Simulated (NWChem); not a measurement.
|  | SMILES | formula | geometry optimised at |
|---|---|---|---|
| A | ClC=C(Cl)Cl | C2HCl3 | PBE0/def2-SVP |
| B | C=CC1CC1 | C5H8 | PBE0/def2-SVP |
| C | B | BH3 | PBE0/def2-SVP |
| D | C1OCOCO1 | C3H6O3 | PBE0/def2-SVP |

Rank by dipole moment, lowest first, as NWChem gives it at B3LYP/6-311++G**. Flexible species stand in one conformer each, which need not be the lowest.

C (0.00 D), B (0.62 D), A (0.89 D), D (2.05 D)
